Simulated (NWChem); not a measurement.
Molecule: C$_{3}$H$_{6}$ClF; SMILES CC(C)(F)Cl

```xyz
11

C      0.6490     0.8368     1.2826
C     -0.0053     0.3570     0.0000
C      0.6490     0.8368    -1.2826
F     -1.3186     0.7692     0.0000
Cl    -0.0339    -1.4841     0.0000
H      0.0978     0.4613     2.1480
H      1.6857     0.4970     1.3433
H      0.6305     1.9325     1.3001
H      0.0978     0.4613    -2.1480
H      1.6857     0.4970    -1.3433
H      0.6305     1.9325    -1.3001
```
Atoms are numbered in this order, from 1.

Results from NWChem. Pople sets run with spherical d functions. The geometry was optimised at B3LYP/6-31G* (spherical d). Atomic charges in e: unrestrained fits to the electrostatic potential beside Mulliken populations; buried atoms are poorly determined by the fit.

For level B3LYP/def2-SVP:

* **Mulliken C1**: 0.08
* **ESP C2**: 0.58
* **Mulliken C2**: 0.05
* **Mulliken C3**: 0.08
* **Mulliken F4**: -0.22

Estimate the same quantities for level Hartree-Fock/6-31G*.


| Quantity | Result |
|---|---|
| Mulliken C1 | -0.51 |
| ESP C2 | 0.72 |
| Mulliken C2 | 0.38 |
| Mulliken C3 | -0.51 |
| Mulliken F4 | -0.44 |
